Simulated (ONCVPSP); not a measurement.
# Pseudopotential generation for Th: ONCV, PBE

Task: generate the file, and judge it by its errors in other configurations, its logarithmic derivatives, its ghosts and its cutoff.

Method: ONCVPSP 4.0.1.1 (patched build), PBE, scalar-relativistic.

## 1. Starting point

The settings as typed:

```
element                 : thorium (Th, Z = 90)
type                    : optimised norm-conserving Vanderbilt (ONCV)
frozen core             : [Xe] 4f14 5d10
valence charge          : 12
reference configuration : 6s2 6p6 6d2 7s2
partial waves           : 6s+7s: rc 2.90 bohr, ncon 4, nbas 8, qcut 5.3 1/bohr, 2 projectors; 6p: rc 3.20 bohr, ncon 3, nbas 6, qcut 4.9 1/bohr, 1 projector; 6d: rc 2.65 bohr, ncon 3, nbas 7, qcut 3.2 1/bohr, 2 projectors, debl 3.1 Ha; f scattering state at 0.35 Ha: rc 3.00 bohr, ncon 3, nbas 7, qcut 3.9 1/bohr, 2 projectors, debl 3.9 Ha
local potential         : polynomial inside 2.25 bohr (lpopt 5, dvloc0 6 Ha)
core correction         : Teter function, fcfact 2.75, rcfact 1.75
```

## 2. Generating the potential

Th.dat reads:

```
# ATOM AND REFERENCE CONFIGURATION
# atsym  z   nc   nv     iexc    psfile
  Th 90.00   13    4        4      upf
#
#   n    l    f
    1    0    2.00
    2    0    2.00
    2    1    6.00
    3    0    2.00
    3    1    6.00
    3    2   10.00
    4    0    2.00
    4    1    6.00
    4    2   10.00
    4    3   14.00
    5    0    2.00
    5    1    6.00
    5    2   10.00
    6    0    2.00
    6    1    6.00
    6    2    2.00
    7    0    2.00
#
# PSEUDOPOTENTIAL AND OPTIMIZATION
# lmax
    3
#
#   l,   rc,      ep,       ncon, nbas, qcut
    0    2.90    0.00    4    8    5.30
    1    3.20    0.00    3    6    4.90
    2    2.65    0.00    3    7    3.20
    3    3.00    0.35    3    7    3.90
#
# LOCAL POTENTIAL
# lloc, lpopt,  rc(5),   dvloc0
    4    5    2.25    6.00
#
# VANDERBILT-KLEINMAN-BYLANDER PROJECTORs
# l, nproj, debl
    0    2    1.00
    1    1    1.00
    2    2    3.10
    3    2    3.90
#
# MODEL CORE CHARGE
# icmod, fcfact, rcfact
    3    2.75    1.75
#
# LOG DERIVATIVE ANALYSIS
# epsh1, epsh2, depsh
   -3.00    5.00    0.02
#
# OUTPUT GRID
# rlmax, drl
    6.00    0.01
#
# TEST CONFIGURATIONS
# ncnf
    4
# nvcnf
#   n    l    f
    4
    6    0    2.00
    6    1    6.00
    6    2    2.00
    7    0    1.00
#
    4
    6    0    2.00
    6    1    6.00
    6    2    2.00
    7    0    0.00
#
    4
    6    0    2.00
    6    1    6.00
    6    2    1.00
    7    0    0.00
#
    4
    6    0    1.00
    6    1    6.00
    6    2    2.00
    7    0    2.00
#
```

Launch:

```sh
oncvpsp.x < Th.dat > Th.out
```

The output, Th.out (without the consistency checks and plot data):

```text
ONCVPSP  (Optimized Norm-Conservinng Vanderbilt PSeudopotential)
scalar-relativistic version 4.0.1.1, modified

#   n    l    f        energy (Ha)
    1    0    2.00    -4.0447726E+03
    2    0    2.00    -7.5002768E+02
    2    1    6.00    -6.2731186E+02
    3    0    2.00    -1.8798096E+02
    3    1    6.00    -1.5373640E+02
    3    2   10.00    -1.2311314E+02
    4    0    2.00    -4.7265239E+01
    4    1    6.00    -3.6074796E+01
    4    2   10.00    -2.4498755E+01
    4    3   14.00    -1.2105413E+01
    5    0    2.00    -1.0409848E+01
    5    1    6.00    -7.0031637E+00
    5    2   10.00    -3.3403573E+00
    6    0    2.00    -1.6863240E+00
    6    1    6.00    -8.5732192E-01
    6    2    2.00    -1.1335384E-01
    7    0    2.00    -1.6218863E-01

Reference configufation results
  iterations    23
  all-electron total energy (Ha)   -2.64476124D+04

Begin loop to  construct optimized pseudo wave functions
and semi-local pseudopoentials for all angular momenta

Calculating optimized projector #   1

 for l=   0

    Fraction of norm inside rc  0.989182
    Optimizing pswf for qcut=   5.30 a_B^-1,  ecut=  14.02 Ha
    Residual kinetic energy error=  1.41D-08 Ha

    Energy error per electron        Cutoff
         Ha          eV             Ha
         0.01000     0.27211        4.85
         0.00100     0.02721        7.42
         0.00010     0.00272        9.24
         0.00001     0.00027       10.69

Calculating optimized projector #   2

 for l=   0

    Fraction of norm inside rc  0.180177
    Optimizing pswf for qcut=   5.30 a_B^-1,  ecut=  14.02 Ha
    Residual kinetic energy error=  5.57D-08 Ha

    Energy error per electron        Cutoff
         Ha          eV             Ha
         0.01000     0.27211        3.96
         0.00100     0.02721        7.56
         0.00010     0.00272        9.70
         0.00001     0.00027       11.23

Calculating optimized projector #   1

 for l=   1

    Fraction of norm inside rc  0.967353
    Optimizing pswf for qcut=   4.90 a_B^-1,  ecut=  12.01 Ha
    Residual kinetic energy error=  1.75D-08 Ha

    Energy error per electron        Cutoff
         Ha          eV             Ha
         0.01000     0.27211        3.35
         0.00100     0.02721        4.41
         0.00010     0.00272        5.52
         0.00001     0.00027        8.16

   Wellstate for l =  2  n =  9
     eigenvalue =   2.9866
     asymptotic potential =   3.4866
     half-point radius =  4.8768

Calculating optimized projector #   1

 for l=   2

    Fraction of norm inside rc  0.407658
    Optimizing pswf for qcut=   3.20 a_B^-1,  ecut=   5.13 Ha
    Residual kinetic energy error=  1.23D-04 Ha

    Energy error per electron        Cutoff
         Ha          eV             Ha
         0.01000     0.27211        3.16
         0.00100     0.02721        4.24
         0.00010     0.00272        5.52
         0.00001     0.00027        9.46

Calculating optimized projector #   2

 for l=   2

    Fraction of norm inside rc  0.156514
    Optimizing pswf for qcut=   3.20 a_B^-1,  ecut=   5.13 Ha
    Residual kinetic energy error=  3.44D-02 Ha

    Energy error per electron        Cutoff
         Ha          eV             Ha
         0.01000     0.27211        5.53
         0.00100     0.02721        7.73
         0.00010     0.00272       15.61
         0.00001     0.00027       36.14

WARNING wellstate: localized bound state found for n= 5 l= 3
WARNING this state with energy -0.13981860
WARNING will be used for the first projector

   Wellstate for l =  3  n =  9
     eigenvalue =   3.7602
     asymptotic potential =   4.2602
     half-point radius =  5.0058

Calculating optimized projector #   1

 for l=   3

    Fraction of norm inside rc  0.941424
    Optimizing pswf for qcut=   3.90 a_B^-1,  ecut=   7.59 Ha
    Residual kinetic energy error=  1.11D-02 Ha

    Energy error per electron        Cutoff
         Ha          eV             Ha
         0.01000     0.27211        7.80
         0.00100     0.02721       24.92
         0.00010     0.00272       51.79

Calculating optimized projector #   2

 for l=   3

    Fraction of norm inside rc  0.208855
    Optimizing pswf for qcut=   3.90 a_B^-1,  ecut=   7.59 Ha
    Residual kinetic energy error=  7.63D-02 Ha

    Energy error per electron        Cutoff
         Ha          eV             Ha
         0.01000     0.27211       29.87
         0.00100     0.02721       51.75

Construct Vanderbilt / Kleinmman-Bylander projectors

B matrix Hermiticity error, ll=   0
   1   2    1.4320E-04

  Orthonormal projector coefficients -2.2120E+01 -2.6837E+00

B matrix Hermiticity error, ll=   2
   1   2    1.5583E-04

  Orthonormal projector coefficients -1.7250E+00  1.3661E+00

B matrix Hermiticity error, ll=   3
   1   2   -3.6812E-04

  Orthonormal projector coefficients  4.2488E+00 -3.0615E+00

Model core correction analysis
  based on d2Exc/dn_idn_j

d2excae - all-electron derivatives

   -2.454047D-02   -1.958809D-02   -5.621193D-03   -1.621668D-03
   -1.958805D-02   -2.108833D-02   -1.048571D-02   -3.033175D-03
   -5.621084D-03   -1.048564D-02   -1.595622D-02   -1.420361D-02
   -1.621489D-03   -3.032568D-03   -1.420137D-02   -2.079704D-02

d2excps - pseudofunction derivatives with no core correction

   -3.823209D-02   -2.540148D-02   -6.778163D-03   -3.141690D-03
   -2.540255D-02   -2.350437D-02   -1.093149D-02   -3.739947D-03
   -6.778261D-03   -1.093138D-02   -1.606996D-02   -1.431611D-02
   -3.142307D-03   -3.739358D-03   -1.431389D-02   -2.096907D-02

rms 2nd derivative error    4.105383E-03

rmatch, rhocmatch    1.3500    2.8865

Teter function model core charge with specified parameters

d2excps - pseudofunction derivatives with core correction

   -2.167353D-02   -1.613519D-02   -5.035568D-03   -1.904945D-03
   -1.613524D-02   -1.622085D-02   -8.810066D-03   -3.207796D-03
   -5.035468D-03   -8.809915D-03   -1.472077D-02   -1.395789D-02
   -1.904818D-03   -3.207352D-03   -1.395589D-02   -2.051355D-02

rms 2nd derivative error    2.000107E-03

Pseudoatom total energy  -36.805488

Diagnostic tests using Vanderbilt-Kleinman-Bylander pseudopotentials
  1 or more projectors used as specified by nproj input data

   l    rcore       rmatch      e in        delta e   norm test  slope test

   0   2.9032408   2.9913895  -1.6863240   0.0000097   1.0001556   1.0001465
   0   2.9032408   2.9913895  -0.1621886   0.0000006   1.0000177   1.0000071

   1   3.2140212   3.3116058  -0.8573219  -0.0000002   0.9999995   0.9999965

   2   2.6540760   2.7346595  -0.1133538   0.0000048   1.0000420   1.0001382
   2   2.6540760   2.7346595   2.9866462   0.0001501   1.0001100   1.0001100

   3   3.0093378   3.1007078  -0.1398186  -0.0001215   0.9986985   0.9984437
run_diag: lschvkbbe ERROR   2   6   3  60  3.76018140E+00  4.18619954E+00
   3   3.0093378   3.1007078   3.7601814   0.4260181   0.9470581   0.3272310

 Testing for bound ghosts
   n   l    E NL Schr. Eq   E Basis Diag.   E Cutoff

       0                      -11.655460     31.58  WARNING - GHOST(-)
   1   0       -1.686314       -1.686308     31.58
   2   0       -0.162188       -0.158673     31.58

   2   1       -0.857322       -0.852783      9.84

   3   2       -0.113349       -0.110588     36.52

   4   3       -0.139940       -0.139295     32.84

 Testing for highly-localized positive-energy ghosts
       l    <radius>/rc     E Basis Diag.   E Cutoff

Test configuration 0

   n   l     f        eae           eps        diff
   1   0  2.0000-4044.77262417
   2   0  2.0000 -750.02767803
   2   1  6.0000 -627.31186251
   3   0  2.0000 -187.98095649
   3   1  6.0000 -153.73640366
   3   2 10.0000 -123.11313546
   4   0  2.0000  -47.26523905
   4   1  6.0000  -36.07479556
   4   2 10.0000  -24.49875477
   4   3 14.0000  -12.10541337
   5   0  2.0000  -10.40984848
   5   1  6.0000   -7.00316370
   5   2 10.0000   -3.34035729
   6   0  2.0000   -1.68632397   -1.68631426    9.70D-06
   6   1  6.0000   -0.85732192   -0.85732217   -2.47D-07
   6   2  2.0000   -0.11335384   -0.11334900    4.83D-06
   7   0  2.0000   -0.16218863   -0.16218799    6.36D-07

    Total energies and differences
      AE_ref= -2.64476124D+04  AE_tst= -2.64476124D+04  dif=  0.00D+00
      PS_ref= -3.68054882D+01  PS_tst= -3.68054882D+01  dif=  1.88D-12
      PSP excitation error= -1.88D-12

Test configuration 1

   n   l     f        eae           eps        diff
   1   0  2.0000-4044.99569928
   2   0  2.0000 -750.24990932
   2   1  6.0000 -627.53409367
   3   0  2.0000 -188.20326406
   3   1  6.0000 -153.95871245
   3   2 10.0000 -123.33538833
   4   0  2.0000  -47.48758029
   4   1  6.0000  -36.29712088
   4   2 10.0000  -24.72105351
   4   3 14.0000  -12.32771647
   5   0  2.0000  -10.63197385
   5   1  6.0000   -7.22516764
   5   2 10.0000   -3.56201572
   6   0  2.0000   -1.90733958   -1.90855315   -1.21D-03
   6   1  6.0000   -1.07788458   -1.07786647    1.81D-05
   6   2  2.0000   -0.31794368   -0.31784724    9.64D-05
   7   0  1.0000   -0.34753966   -0.34810507   -5.65D-04

    Total energies and differences
      AE_ref= -2.64476124D+04  AE_tst= -2.64473593D+04  dif=  2.53D-01
      PS_ref= -3.68054882D+01  PS_tst= -3.65521145D+01  dif=  2.53D-01
      PSP excitation error= -3.02D-04

Test configuration 2

   n   l     f        eae           eps        diff
   1   0  2.0000-4045.25366656
   2   0  2.0000 -750.50681002
   2   1  6.0000 -627.79098846
   3   0  2.0000 -188.46018540
   3   1  6.0000 -154.21563114
   3   2 10.0000 -123.59225169
   4   0  2.0000  -47.74443584
   4   1  6.0000  -36.55393882
   4   2 10.0000  -24.97782733
   4   3 14.0000  -12.58449055
   5   0  2.0000  -10.88823896
   5   1  6.0000   -7.48116931
   5   2 10.0000   -3.81739621
   6   0  2.0000   -2.16075220   -2.16417137   -3.42D-03
   6   1  6.0000   -1.32890912   -1.32956858   -6.59D-04
   6   2  2.0000   -0.54738797   -0.54808537   -6.97D-04

    Total energies and differences
      AE_ref= -2.64476124D+04  AE_tst= -2.64469116D+04  dif=  7.01D-01
      PS_ref= -3.68054882D+01  PS_tst= -3.61028717D+01  dif=  7.03D-01
      PSP excitation error= -1.82D-03

Test configuration 3

   n   l     f        eae           eps        diff
   1   0  2.0000-4045.61028006
   2   0  2.0000 -750.86517096
   2   1  6.0000 -628.14930895
   3   0  2.0000 -188.81771524
   3   1  6.0000 -154.57312420
   3   2 10.0000 -123.94999078
   4   0  2.0000  -48.10096876
   4   1  6.0000  -36.91035753
   4   2 10.0000  -25.33421126
   4   3 14.0000  -12.94081823
   5   0  2.0000  -11.24251011
   5   1  6.0000   -7.83476272
   5   2 10.0000   -4.17006466
   6   0  2.0000   -2.50558719   -2.50766101   -2.07D-03
   6   1  6.0000   -1.66203459   -1.66387678   -1.84D-03
   6   2  1.0000   -0.84059150   -0.84398783   -3.40D-03

    Total energies and differences
      AE_ref= -2.64476124D+04  AE_tst= -2.64462200D+04  dif=  1.39D+00
      PS_ref= -3.68054882D+01  PS_tst= -3.54093559D+01  dif=  1.40D+00
      PSP excitation error= -3.78D-03

Test configuration 4

   n   l     f        eae           eps        diff
   1   0  2.0000-4045.22445384
   2   0  2.0000 -750.47364699
   2   1  6.0000 -627.75779709
   3   0  2.0000 -188.42607590
   3   1  6.0000 -154.18147512
   3   2 10.0000 -123.55805994
   4   0  2.0000  -47.70886212
   4   1  6.0000  -36.51803654
   4   2 10.0000  -24.94162827
   4   3 14.0000  -12.54819279
   5   0  2.0000  -10.84637303
   5   1  6.0000   -7.43692460
   5   2 10.0000   -3.76643029
   6   0  1.0000   -2.06244939   -2.08321076   -2.08D-02
   6   1  6.0000   -1.20490418   -1.21435575   -9.45D-03
   6   2  2.0000   -0.39049351   -0.38810612    2.39D-03
   7   0  2.0000   -0.38999128   -0.39115257   -1.16D-03

    Total energies and differences
      AE_ref= -2.64476124D+04  AE_tst= -2.64457440D+04  dif=  1.87D+00
      PS_ref= -3.68054882D+01  PS_tst= -3.49259999D+01  dif=  1.88D+00
      PSP excitation error= -1.11D-02
```

Run time: 5.7 s. Hardware: 1 thread of Intel Xeon Platinum 8488C, shared host.

The projector energies used in the f channel were -0.140, 3.760 Ha; the program set a typed value aside.

All-electron and pseudo partial waves u(r) = r·R(r), from the program's wave files:

| r (bohr) | 6d AE | 6d PS |
| --- | --- | --- |
| 0.160 | 0.0007 | 0.0009 |
| 0.320 | 0.1608 | 0.0071 |
| 0.480 | -0.0841 | 0.0232 |
| 0.640 | -0.2641 | 0.0521 |
| 0.800 | -0.2706 | 0.0952 |
| 0.960 | -0.1613 | 0.1515 |
| 1.120 | -0.0053 | 0.2183 |
| 1.280 | 0.1536 | 0.2914 |
| 1.440 | 0.2937 | 0.3658 |
| 1.600 | 0.4070 | 0.4365 |
| 1.760 | 0.4923 | 0.4989 |
| 1.920 | 0.5520 | 0.5495 |
| 2.080 | 0.5901 | 0.5862 |
| 2.240 | 0.6108 | 0.6084 |
| 2.400 | 0.6179 | 0.6172 |
| 2.560 | 0.6149 | 0.6148 |
| 2.720 | 0.6044 | 0.6043 |
| 2.880 | 0.5885 | 0.5885 |
| 3.040 | 0.5690 | 0.5690 |
| 3.200 | 0.5470 | 0.5470 |
| 3.360 | 0.5235 | 0.5235 |
| 3.520 | 0.4990 | 0.4990 |
| 3.680 | 0.4742 | 0.4742 |
| 3.840 | 0.4493 | 0.4493 |
| 4.000 | 0.4247 | 0.4247 |
| 4.160 | 0.4005 | 0.4005 |

Densities times 4π (e/bohr³); a dash where the program caps the true core:

| r (bohr) | pseudo valence | true core | model core |
| --- | --- | --- | --- |
| 0.160 | 1.502 | – | 7.824 |
| 0.480 | 2.19 | – | 6.964 |
| 0.800 | 2.957 | – | 5.502 |
| 1.120 | 3.138 | 10.39 | 3.837 |
| 1.440 | 2.613 | 1.727 | 2.339 |
| 1.760 | 1.779 | 0.2715 | 1.228 |
| 2.080 | 1.058 | 0.04233 | 0.5419 |
| 2.400 | 0.5939 | 0.006629 | 0.1929 |
| 2.720 | 0.3398 | 0.001048 | 0.05125 |
| 3.040 | 0.2082 | 0.0001677 | 0.008476 |
| 3.360 | 0.1369 | 2.718e-05 | 0.0004199 |
| 3.680 | 0.09404 | 4.421e-06 | 6.749e-05 |
| 4.000 | 0.06583 | 7.43e-07 | 0.0001611 |

## 3. The configuration tests of the same run

Energies count from the reference configuration 6s2 6p6 6d2 7s2; the error is all-electron less pseudo.

```csv
valence configuration,charge,ΔE all-electron (eV),error AE − PS (meV)
6s2 6p6 6d2 7s1,+1,6.886,-8.2
6s2 6p6 6d2 7s0,+2,19.070,-50
6s2 6p6 6d1 7s0,+3,37.888,-103
6s1 6p6 6d2 7s2,+1,50.841,-302
```

## 4. Logarithmic derivatives

Taken from the files of the generation run. The phase is arctan(r·R′/R) of the radial function R, unwrapped, with energies in Ha. A pole is an energy at which the radial function vanishes at the test radius. The pseudo phase is shifted by a multiple of π to meet the all-electron one at the reference energy. Levels narrower than the energy grid can be missing from the poles. The last column is the largest difference on the grid between −0.5 and +0.5 Ha.

| channel | radius (bohr) | reference (Ha) | poles AE | poles PS | window around the reference with phases within 0.05 rad (Ha) | largest difference near zero (rad) |
| --- | --- | --- | --- | --- | --- | --- |
| s | 2.94 | -0.16 | -1.64, 1.50 | -1.64, 1.49 | below 2.8 | 0.000 |
| p | 3.25 | -0.86 | -0.78, 1.69 | -0.78, 1.61 | below 0.1 | 0.090 |
| d | 2.69 | -0.11 | 0.79, 4.96 | 0.79, 4.89 | the whole range | 0.001 |
| f | 3.05 | -0.14 | -0.07, 1.94 | -0.02, 4.78 | -0.2 to -0.1 | 0.419 |

Phases (rad) along the scan:

| E (Ha) | f AE | f PS | p AE | p PS |
| --- | --- | --- | --- | --- |
| -2.98 | 1.420 | 1.452 | 1.414 | 1.414 |
| -2.54 | 1.406 | 1.446 | 1.395 | 1.395 |
| -2.10 | 1.388 | 1.438 | 1.368 | 1.367 |
| -1.66 | 1.362 | 1.427 | 1.318 | 1.318 |
| -1.22 | 1.322 | 1.411 | 1.169 | 1.168 |
| -0.78 | 1.244 | 1.382 | -1.563 | -1.563 |
| -0.34 | 0.875 | 1.223 | -1.895 | -1.900 |
| 0.10 | -1.842 | -1.638 | -2.512 | -2.561 |
| 0.54 | -2.645 | -1.711 | -4.195 | -4.235 |
| 0.98 | -4.251 | -1.748 | -4.549 | -4.565 |
| 1.42 | -4.573 | -1.787 | -4.667 | -4.678 |
| 1.86 | -4.695 | -1.842 | -4.740 | -4.755 |
| 2.30 | -4.787 | -1.942 | -4.816 | -4.842 |
| 2.74 | -4.926 | -2.206 | -4.960 | -5.055 |
| 3.18 | -5.614 | -3.361 | -5.903 | -6.856 |
| 3.62 | -7.474 | -4.344 | -7.530 | -7.624 |
| 4.06 | -7.704 | -4.574 | -7.716 | -7.748 |
| 4.50 | -7.782 | -4.671 | -7.784 | -7.803 |
| 4.94 | -7.828 | -4.733 | -7.824 | -7.840 |

## 5. Plane-wave cutoff and ghosts

Read off the output, the cutoffs (Ha) at which the residual kinetic energy of the hardest occupied pseudo-wave falls to 1 and 0.1 mHa per electron: 7.6 Ha and 9.7 Ha.

The program's own ghost test: GHOST(-) flagged for s at -317.2 eV; no localised positive-energy state flagged.

Cutoff (Ha) at which the first wave of each channel reaches a given error (Ha per electron):

| error | s | p | d | f |
| --- | --- | --- | --- | --- |
| 1.0e-02 | 4.8 | 3.3 | 3.2 | 7.8 |
| 3.2e-03 | 6.3 | 3.9 | 3.7 | 16.6 |
| 1.0e-03 | 7.4 | 4.4 | 4.2 | 24.9 |
| 3.2e-04 | 8.4 | 5.0 | 4.9 | 34.7 |
| 1.0e-04 | 9.2 | 5.5 | 5.5 | 51.8 |
| 3.2e-05 | 10.1 | 6.1 | 6.4 | 75.9 |

## 6. Summary of results

| quantity | value |
| --- | --- |
| cutoffs for 1 and 0.1 mHa per electron, occupied waves | 7.6 Ha and 9.7 Ha |
| bound ghosts | s at -317.16 eV |
| GHOST(+) flags | none at low energy |
| largest test error (AE − PS) | -302 meV, for 6s1 6p6 6d2 7s2 |
| largest phase difference near zero energy, channels read | 0.419 rad |
| rms error of d²Exc/dn², without and with the model core | 4.11 and 2.00 mHa |
| projector energies reset by the program | f: -0.140, 3.760 Ha |

In words: It has a bound ghost (s), a state that the atom doesn't have, and that rules the file out. The worst unpolarised test, 6s1 6p6 6d2 7s2, is off by 302 meV on 50.8 eV; by total energies transferability rates as poor. That test lies far up in energy; among those under 40 eV, nearer to bonding, the largest error is 103 meV. It counts as soft on the atom, with 7.6 Ha needed at the looser tolerance. That counts occupied waves only; other projectors can need more. Near zero energy the largest phase difference among the channels read is 0.42 rad, in the f channel (at the energies tabulated). These are tests on the free atom; a crystal test is still owed.
